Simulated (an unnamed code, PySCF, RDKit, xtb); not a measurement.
**Isomers of C2H6ClMoNO, a sample narrowed down**

A sample of isomers of C2H6ClMoNO is drawn. Aim: find which of them has the lowest free energy at 298.15 K, then its properties. The sample is small against all isomers, and the most stable one of this formula need not be in it. One structure proposed beforehand is put among the starts (marked given), to see whether the search confirms or beats it.

Plan: many cheap relaxations first (GFN2-xTB), then density-functional screening, relaxation at PBE0-D4/def2-SVP, vibrations (at GFN2-xTB) and a final energy. The numbers are computed, not measured.

1 further run of the same task is left out (set aside as unsound or not needed).

### 1 Candidates

Isomers were drawn by moving bonds and hydrogen atoms under normal valences; this is a sample, not all of them. O–O, O–halogen and N–halogen bonds and N–N–N chains are not drawn. That gives 1 candidate.

```csv
label,SMILES,spin
c197,C[N]=[Mo]([CH3])(=[O])[Cl],singlet
```

Candidates are built by distance geometry, with a force field where one applies, in up to four conformers (letters a to d). 6 more come from a given structure, shaken or with two atoms exchanged.

### 2 Search with GFN2-xTB

All 10 starts are relaxed the same way. One of them, c259 (given structure with two atoms exchanged), in full:

Contents of start.xyz:

```xyz
12
c259
C     -1.122000    -1.756800    -0.090600
C     -0.445100     1.072300     0.223400
Cl    -0.696500     2.722200     1.972900
Mo     1.822500     0.748100    -0.121100
N     -1.227400    -0.574900     0.768300
O     -1.190000     1.658600    -1.309700
H     -1.665100    -2.564800     0.378500
H     -0.072800    -1.965600    -0.298200
H     -1.662000    -1.448200    -1.021600
H      2.266300     1.717200    -0.179100
H      2.166700     0.165100     0.751600
H      1.902400     0.171700    -1.040400
```

On the command line:

```console
$ xtb start.xyz --gfn 2 --opt
```

What it wrote, shortened:

```text
* xtb version 6.7.1
[...]
          :  # basis functions                  42          :
[...]
          :  # electrons                        38          :
[...]
          :  Hamiltonian                  GFN2-xTB          :
[...]
          :  net charge                          0          :
          :  unpaired electrons                  0          :
[...]
   *** convergence criteria satisfied after 36 iterations ***
[...]
   *** GEOMETRY OPTIMIZATION CONVERGED AFTER 38 ITERATIONS ***
[...]
   *** convergence criteria satisfied after 3 iterations ***
[...]
         ::                     SUMMARY                     ::
         :::::::::::::::::::::::::::::::::::::::::::::::::::::
         :: total energy             -21.062055414866 Eh    ::
         :: gradient norm              0.000305748768 Eh/a0 ::
         :: HOMO-LUMO gap              0.380774298977 eV    ::
         ::.................................................::
         :: SCC energy               -21.206831628531 Eh    ::
         :: -> isotropic ES            0.055423947831 Eh    ::
         :: -> anisotropic ES         -0.000068120773 Eh    ::
         :: -> anisotropic XC          0.011378756613 Eh    ::
         :: -> dispersion             -0.011282511235 Eh    ::
         :: repulsion energy           0.144776213665 Eh    ::
         :: add. restraining           0.000000000000 Eh    ::
         :: total charge              -0.000000000000 e     ::
         :::::::::::::::::::::::::::::::::::::::::::::::::::::
[...]
        19        1.9987           -0.3670063              -9.9867 (HOMO)
        20        0.0013           -0.3530131              -9.6060 (LUMO)
[...]
     #   Z          covCN         q      C6AA      α(0)
     1   6          4.476     0.022    20.116     6.370
     2   6          3.568     0.347    16.147     5.850
     3  17          1.723    -0.046   100.641    15.348
     4  42          6.936     0.378   371.899    39.664
     5   7          2.798    -0.268    26.920     7.706
     6   8          0.873    -0.377    21.220     6.177
     7   1          0.924     0.090     1.876     2.142
     8   1          1.672     0.118     1.622     1.988
     9   1          0.921     0.084     1.941     2.179
    10   1          0.966    -0.130     6.732     4.055
    11   1          0.967    -0.087     5.129     3.540
    12   1          0.965    -0.129     6.690     4.043
[...]
     #   Z sym  total        # sym  WBO       # sym  WBO       # sym  WBO
 ---------------------------------------------------------------------------
     1   6      3.982 --     5      1.031     7      0.952     9      0.916
                             8      0.763     4      0.252
     2   6      3.948 --     6      1.601     5      1.150     3      0.787
                             4      0.384
     3  17      1.426 --     2      0.787     4      0.435     6      0.126
     4  42      5.416 --    11      0.968    10      0.948     5      0.930
                            12      0.928     3      0.435     2      0.384
                             6      0.281     1      0.252     8      0.202
     5   7      3.309 --     2      1.150     1      1.031     4      0.930
                             6      0.127
     6   8      2.158 --     2      1.601     4      0.281     5      0.127
                             3      0.126
     7   1      0.992 --     1      0.952
[...]
molecular dipole:
                 x           y           z       tot (Debye)
 q only:        0.023      -1.451       0.153
   full:       -1.308      -1.479      -0.145       5.032
molecular quadrupole (traceless):
[...]
          | TOTAL ENERGY              -21.062055414866 Eh   |
          | GRADIENT NORM               0.000305748768 Eh/α |
          | HOMO-LUMO GAP               0.380774298977 eV   |
           -------------------------------------------------
[...]
```

### 3 What the search left

10 of the 10 relaxations converged; the search merged 4 into others by its test of bonds and energy. 6 distinct structures remain:

```csv
label,start,SMILES after,spin,energy (kcal/mol),note
c259,altered,[O][C]12[Cl][MoH3]134[H][CH2]3[N]24 ‡,singlet,0.0,
c197a,given,C[N]=[Mo]([CH3])(=[O])[Cl],singlet,24.5,
c858,altered,[CH3][N]1[C][MoH]1([OH2])[Cl] ‡,singlet,65.8,
c202,altered,[CH3][O][Mo]([CH3])([N])[Cl] ‡,singlet,69.3,
c725,altered,[CH3][N]1[O][Mo]1([CH3])[Cl] ‡,singlet,76.8,
c168,altered,[CH][Mo]([CH3])([N])[Cl].[OH2] ‡,triplet,170.1,fell apart
```

‡ marks the bonded skeleton alone, with all bonds drawn single: no Lewis structure was assigned that passes a check against the bond lengths.

GFN2-xTB has no spin polarisation, so it can't rank spin states and is rough for open shells.

### 4 Single points on the low minima

A choice of the minima (the low ones first, few conformers of a pattern, up to a cap) and the lowest that fell apart get a single point at r2SCAN-D4/def2-SVP on the tight-binding geometry, and one at HF/STO-3G for comparison. Some singlets are also tried as triplets at the same geometry (label ending in t). The first, c197a:

Contents of input.yaml:

```yaml
crystal:
  periodic: [false, false, false]
  atoms:
    - {symbol: C, position_ang: [-1.288355, -1.851692, -0.077753]}
    - {symbol: C, position_ang: [1.743389, 0.961443, -0.104245]}
    - {symbol: Cl, position_ang: [-0.642171, 2.136305, 2.025610]}
    - {symbol: Mo, position_ang: [-0.389382, 1.127276, 0.124835]}
    - {symbol: N, position_ang: [-0.795233, -0.560666, 0.197527]}
    - {symbol: O, position_ang: [-0.747100, 1.903025, -1.277102]}
    - {symbol: H, position_ang: [-1.845426, -2.252867, 0.776571]}
    - {symbol: H, position_ang: [-0.454400, -2.529710, -0.286997]}
    - {symbol: H, position_ang: [-1.943871, -1.833793, -0.959205]}
    - {symbol: H, position_ang: [2.172798, 1.965730, -0.224201]}
    - {symbol: H, position_ang: [2.183559, 0.511202, 0.798306]}
    - {symbol: H, position_ang: [2.083194, 0.368648, -0.959347]}
basis:
  gaussian:
    orbitals: def2-SVP
output: {orbitals: {seedname: orbitals}}
hamiltonian:
  xc: {name: r2SCAN}
  dispersion: d4
scf:
  lower_state_search: off
```

On the command line:

```console
$ dft run input.yaml --threads 2 --pin off --max-ram 6090MiB --events-out events.jsonl --progress --plain --runs-dir runs
```

What it wrote, shortened:

```text
Warning: RAYON_NUM_THREADS=2 ignored (pool sized by the plan → 2); use --threads N
Functional definition: r2SCAN
  name "r2SCAN"
[...]
1477 factors; their error is unknown
[...]
mean field -20079.34486451 eV, -737.9023135020 hartree, gradient 3.9e-6 eV, S^2 0.000000; 0 other end points of the search recorded, 0 dependent functions left out
reference -20079.34488819 eV, -737.9023143721 hartree; 32, 32 occupied and 103, 103 virtual orbitals, 1477 factors
Total energy: -20079.42930518 eV, -737.9054166394 hartree
Checks for a lower state left out: stability, starts, cluster_reference, orbital_swaps, neighbouring_geometries, increment
```

It took 3.9 s on 2 threads of Arm Neoverse V2, shared host; peak memory 0.18 GiB.

Relative energies in kcal/mol, each column from its lowest structure that stays in one piece:

```csv
label,SMILES,spin,GFN2-xTB,HF/STO-3G,r2SCAN-D4/def2-SVP
c197a,C[N]=[Mo]([CH3])(=[O])[Cl],singlet,24.5,0.0,0.0
c202,[CH3][O][Mo]([CH3])([N])[Cl] ‡,singlet,69.3,16.7,24.6
c197at,C[N]=[Mo]([CH3])(=[O])[Cl],triplet,–,–,61.0
c202t,[CH3][O][Mo]([CH3])([N])[Cl] ‡,triplet,–,–,91.8
c858,[CH3][N]1[C][MoH]1([OH2])[Cl] ‡,singlet,65.8,96.4,94.5
c858t,[CH3][N]1[C][MoH]1([OH2])[Cl] ‡,triplet,–,–,103.7
c168,[CH][Mo]([CH3])([N])[Cl].[OH2] ‡,triplet,170.1,106.0,123.7
c259,[O][C]12[Cl][MoH3]134[H][CH2]3[N]24 ‡,singlet,0.0,203.8,150.9
```

‡ marks the bonded skeleton alone, with all bonds drawn single: no Lewis structure was assigned that passes a check against the bond lengths.

### 5 Third filter: density-functional geometries

3 candidates are relaxed at PBE0-D4/def2-SVP (chosen among the lowest in one piece, with other spins of them). The first, c197a:

Contents of input.yaml:

```yaml
crystal:
  periodic: [false, false, false]
  atoms:
    - symbol: C
      position_ang: [-1.288355, -1.851692, -0.077753]
    - symbol: C
      position_ang: [1.743389, 0.961443, -0.104245]
    - symbol: Cl
      position_ang: [-0.642171, 2.136305, 2.025610]
    - symbol: Mo
      position_ang: [-0.389382, 1.127276, 0.124835]
    - symbol: N
      position_ang: [-0.795233, -0.560666, 0.197527]
    - symbol: O
      position_ang: [-0.747100, 1.903025, -1.277102]
    - symbol: H
      position_ang: [-1.845426, -2.252867, 0.776571]
    - symbol: H
      position_ang: [-0.454400, -2.529710, -0.286997]
    - symbol: H
      position_ang: [-1.943871, -1.833793, -0.959205]
    - symbol: H
      position_ang: [2.172798, 1.965730, -0.224201]
    - symbol: H
      position_ang: [2.183559, 0.511202, 0.798306]
    - symbol: H
      position_ang: [2.083194, 0.368648, -0.959347]
basis:
  gaussian: {orbitals: def2-SVP}
hamiltonian: {xc: pbe0, dispersion: d4}
scf: {lower_state_search: off}
relax: {f_tol: 0.006}
```

On the command line:

```console
$ dft run input.yaml --threads 2 --pin off --max-ram 6090MiB --events-out events.jsonl --progress --plain --runs-dir runs
```

What it wrote, shortened:

```text
Warning: RAYON_NUM_THREADS=2 ignored (pool sized by the plan → 2); use --threads N
[...]
Functional definition: PBE0
  name "PBE0"
[...]
1497 factors; integrals over basis functions are off by at most 3.1e-4 eV
[...]
mean field -20070.78101404 eV, -737.5875978021 hartree, gradient 1.8e-6 eV, S^2 0.000000; 0 other end points of the search recorded, 0 dependent functions left out
[...]
reference -20070.78106636 eV, -737.5875997246 hartree; 32, 32 occupied and 103, 103 virtual orbitals, 1497 factors
relax step   1: F+E_penalty+E_count = -20071.06626654 eV  Δ(F+E_penalty+E_count) = +0.000e0 eV  max|allowed force component| = 2.628e0 eV/Å  Δτ_max = 0.0000 Å  (20 SCF iters, accepted)
[...]
relax step   5: F+E_penalty+E_count = -20071.45458353 eV  Δ(F+E_penalty+E_count) = -1.085e-2 eV  max|allowed force component| = 1.935e-1 eV/Å  Δτ_max = 0.0457 Å  (24 SCF iters, accepted)
[...]
Atom 3 at    -0.237195     1.029911     0.195926 Å, force    -0.000008     0.001499    -0.001811 eV/Å
Atom 4 at    -0.631607    -0.633653     0.325107 Å, force     0.001055    -0.001159     0.001584 eV/Å
Atom 5 at    -0.928904     1.596771    -1.216419 Å, force     0.000380    -0.001042     0.001325 eV/Å
Atom 6 at    -2.031579    -2.126963     0.671869 Å, force     0.002221     0.000437    -0.002954 eV/Å
Atom 7 at    -0.578090    -2.624671    -0.228992 Å, force    -0.002460     0.002571     0.000636 eV/Å
Atom 8 at    -1.839004    -1.650355    -1.049510 Å, force     0.001755    -0.000678     0.002773 eV/Å
Atom 9 at     2.181526     2.034272    -0.276594 Å, force     0.000452    -0.000116    -0.000246 eV/Å
Atom 10 at     2.321643     0.558614     0.755559 Å, force    -0.000196     0.000343     0.000195 eV/Å
Atom 11 at     2.110754     0.399900    -1.015077 Å, force    -0.000055     0.000365    -0.000047 eV/Å
Dipole moment:     0.201806    -0.574543    -0.055291 e Å
Checks for a lower state left out: stability, starts, cluster_reference, orbital_swaps, neighbouring_geometries, increment
```

Wall time 85 s (2 threads of Arm Neoverse V2, shared host); peak memory 0.34 GiB.

Energy change by step (eV): 0.0000, -0.2905, -0.3545, -0.3775, -0.3883, -0.3954, -0.3865, -0.4025, -0.4033, -0.4036, -0.4037, -0.4038, -0.4040, -0.4041, -0.4041, -0.4042, -0.4042.

After the run. Bond lengths: C2–Mo4 2.100 Å, Cl3–Mo4 2.295 Å, C1–N5 1.416 Å, Mo4–N5 1.715 Å, Mo4–O6 1.672 Å, C1–H7 1.103 Å, C1–H8 1.103 Å, C1–H9 1.105 Å, C2–H10 1.103 Å, C2–H11 1.103 Å, C2–H12 1.100 Å. Some angles: C2–Mo4–Cl3 112.9°, C2–Mo4–N5 102.9°, C2–Mo4–O6 106.4°, Cl3–Mo4–N5 111.2°, Cl3–Mo4–O6 115.3°, N5–Mo4–O6 107.3°, C1–N5–Mo4 152.9°, Mo4–C2–H10 108.3°, Mo4–C2–H11 108.3°, Mo4–C2–H12 112.3°.

### 6 Ranking at PBE0-D4/def2-SVP

```csv
label,spin,r2SCAN-D4/def2-SVP (kcal/mol),"PBE0-D4/def2-SVP, relaxed (kcal/mol)",time
c197a,singlet,0.0,0.0,85 s
c202,singlet,24.6,17.9,66 s
c197at,triplet,61.0,48.0,6.8 min
```

c197a: Bond lengths: C2–Mo4 2.100 Å, Cl3–Mo4 2.295 Å, C1–N5 1.416 Å, Mo4–N5 1.715 Å, Mo4–O6 1.672 Å, C1–H7 1.103 Å, C1–H8 1.103 Å, C1–H9 1.105 Å, C2–H10 1.103 Å, C2–H11 1.103 Å, C2–H12 1.100 Å. Some angles: C2–Mo4–Cl3 112.9°, C2–Mo4–N5 102.9°, C2–Mo4–O6 106.4°, Cl3–Mo4–N5 111.2°, Cl3–Mo4–O6 115.3°, N5–Mo4–O6 107.3°, C1–N5–Mo4 152.9°, Mo4–C2–H10 108.3°, Mo4–C2–H11 108.3°, Mo4–C2–H12 112.3°.

c202: Bond lengths: C2–Mo4 2.098 Å, Cl3–Mo4 2.292 Å, Mo4–N5 1.622 Å, C1–O6 1.402 Å, Mo4–O6 1.841 Å, C1–H7 1.102 Å, C1–H8 1.102 Å, C1–H9 1.104 Å, C2–H10 1.104 Å, C2–H11 1.102 Å, C2–H12 1.101 Å. Some angles: C2–Mo4–Cl3 112.4°, C2–Mo4–N5 101.3°, C2–Mo4–O6 110.0°, Cl3–Mo4–N5 108.2°, Cl3–Mo4–O6 118.5°, N5–Mo4–O6 104.7°, C1–O6–Mo4 134.3°, Mo4–C2–H10 107.4°, Mo4–C2–H11 109.9°, Mo4–C2–H12 111.5°.

c197at: Bond lengths: C2–Mo4 2.102 Å, Cl3–Mo4 2.308 Å, C1–N5 1.395 Å, Mo4–N5 1.904 Å, Mo4–O6 1.659 Å, C1–H7 1.105 Å, C1–H8 1.108 Å, C1–H9 1.111 Å, C2–H10 1.101 Å, C2–H11 1.104 Å, C2–H12 1.101 Å. Some angles: C2–Mo4–Cl3 96.8°, C2–Mo4–N5 99.2°, C2–Mo4–O6 103.3°, Cl3–Mo4–N5 113.8°, Cl3–Mo4–O6 118.6°, N5–Mo4–O6 119.1°, C1–N5–Mo4 156.9°, Mo4–C2–H10 110.3°, Mo4–C2–H11 107.4°, Mo4–C2–H12 111.8°.

### 7 Harmonic analysis of the finalists

The lowest few go on as finalists. In this search the thermal terms come from GFN2-xTB at its own nearest minimum. The first, c197a:

Contents of start.xyz:

```xyz
12
c197a
C     -1.305618    -1.806108    -0.094419
C      1.836642     0.996455    -0.132494
Cl    -0.821566     2.170728     2.099042
Mo    -0.237195     1.029911     0.195926
N     -0.631607    -0.633653     0.325107
O     -0.928904     1.596771    -1.216419
H     -2.031579    -2.126963     0.671869
H     -0.578090    -2.624671    -0.228992
H     -1.839004    -1.650355    -1.049510
H      2.181526     2.034272    -0.276594
H      2.321643     0.558614     0.755559
H      2.110754     0.399900    -1.015077
```

On the command line:

```console
$ xtb start.xyz --gfn 2 --ohess tight
```

What it wrote, shortened:

```text
* xtb version 6.7.1
[...]
          :  # basis functions                  42          :
[...]
          :  # electrons                        38          :
[...]
          :  Hamiltonian                  GFN2-xTB          :
[...]
          :  net charge                          0          :
          :  unpaired electrons                  0          :
[...]
   *** convergence criteria satisfied after 20 iterations ***
[...]
   *** GEOMETRY OPTIMIZATION CONVERGED AFTER 15 ITERATIONS ***
[...]
   *** convergence criteria satisfied after 3 iterations ***
[...]
         ::                     SUMMARY                     ::
         :::::::::::::::::::::::::::::::::::::::::::::::::::::
         :: total energy             -21.023036973731 Eh    ::
         :: gradient norm              0.000254422824 Eh/a0 ::
         :: HOMO-LUMO gap              2.292098871345 eV    ::
         ::.................................................::
         :: SCC energy               -21.199492978331 Eh    ::
         :: -> isotropic ES            0.081582308614 Eh    ::
         :: -> anisotropic ES          0.004653752382 Eh    ::
         :: -> anisotropic XC          0.012080893255 Eh    ::
         :: -> dispersion             -0.008933906759 Eh    ::
         :: repulsion energy           0.176456004600 Eh    ::
         :: add. restraining           0.000000000000 Eh    ::
         :: total charge              -0.000000000000 e     ::
         :::::::::::::::::::::::::::::::::::::::::::::::::::::
[...]
        19        2.0000           -0.3773054             -10.2670 (HOMO)
        20                         -0.2930721              -7.9749 (LUMO)
[...]
molecular dipole:
                 x           y           z       tot (Debye)
 q only:        0.757      -1.156       0.428
   full:        0.700      -0.527       1.060       3.495
molecular quadrupole (traceless):
[...]
          | TOTAL ENERGY              -21.023036973760 Eh   |
          | TOTAL ENTHALPY            -20.933642874259 Eh   |
          | TOTAL FREE ENERGY         -20.980592704760 Eh   |
          | GRADIENT NORM               0.000254464218 Eh/α |
[...]
```

### 8 Thermal terms of the finalists

As xtb prints them, at 298.15 K, with its own treatment of low modes:

```csv
label,SMILES,spin,lowest mode (cm⁻¹),zero-point (kcal/mol),G − E (kcal/mol)
c197a,C[N]=[Mo]([CH3])(=[O])[Cl],singlet,44,49.4,26.6
c202,[CH3][O][Mo]([CH3])([N])[Cl] ‡,singlet,72,48.9,26.3
c197at,C[N]=[Mo]([CH3])(=[O])[Cl],triplet,43,48.0,24.9
```

‡ marks the bonded skeleton alone, with all bonds drawn single: no Lewis structure was assigned that passes a check against the bond lengths.

### 9 Last filter: a higher level

Single points at CCSD(T)/def2-SVP + MP2/def2-TZVPP - MP2/def2-SVP on the refined geometries decide the order.

c197a, CCSD(T)/def2-SVP:

Contents of input.yaml:

```yaml
crystal:
  periodic: [false, false, false]
  atoms:
    - {symbol: C, position_ang: [-1.305618, -1.806108, -0.094419]}
    - {symbol: C, position_ang: [1.836642, 0.996455, -0.132494]}
    - {symbol: Cl, position_ang: [-0.821566, 2.170728, 2.099042]}
    - {symbol: Mo, position_ang: [-0.237195, 1.029911, 0.195926]}
    - {symbol: N, position_ang: [-0.631607, -0.633653, 0.325107]}
    - {symbol: O, position_ang: [-0.928904, 1.596771, -1.216419]}
    - {symbol: H, position_ang: [-2.031579, -2.126963, 0.671869]}
    - {symbol: H, position_ang: [-0.578090, -2.624671, -0.228992]}
    - {symbol: H, position_ang: [-1.839004, -1.650355, -1.049510]}
    - {symbol: H, position_ang: [2.181526, 2.034272, -0.276594]}
    - {symbol: H, position_ang: [2.321643, 0.558614, 0.755559]}
    - {symbol: H, position_ang: [2.110754, 0.399900, -1.015077]}
basis:
  gaussian:
    orbitals: def2-SVP
correlation:
  method: ccsd_t
  frozen_orbitals: {Mo: 0, Cl: 5, H: 0, O: 1, C: 1, "N": 1}
```

On the command line:

```console
$ dft run input.yaml --threads 2 --pin off --max-ram 6090MiB --events-out events.jsonl --progress --plain --runs-dir runs
```

What it wrote, shortened:

```text
Warning: RAYON_NUM_THREADS=2 ignored (pool sized by the plan → 2); use --threads N
Functional definition: HF
  name "HF"
[...]
1363 factors; integrals over basis functions are off by at most 1.5e-3 eV
[...]
mean field -20007.78441722 eV, -735.2725155694 hartree, gradient 5.0e-6 eV, S^2 0.000000; 0 other end points of the search recorded, 0 dependent functions left out; unrestricted orbitals would lower it
[...]
9 core orbitals not correlated: weight in the atoms' cores, before any rotation towards them, 1.000 or more for the frozen orbitals, at most 0.000 for the correlated occupied ones
reference -20007.78441722 eV, -735.2725155694 hartree; 23, 23 occupied and 103, 103 virtual orbitals, 1363 factors
second order -34.08289462 eV of doubles, -0.00000000 eV of singles
cycle   1  -30.61901507 eV  change     3.5e0 eV  update   3.2e-1
[...]
cycle  15  -33.04082657 eV  change   -2.8e-5 eV  update   8.1e-6
perturbative correction -1.71488661 eV, -0.0630209206 hartree
Total energy: -20042.54013040 eV, -736.5497644705 hartree
```

It took 81 s on 2 threads of Arm Neoverse V2, shared host; peak memory 1.1 GiB.

(Part 1 of 2 ends here.)
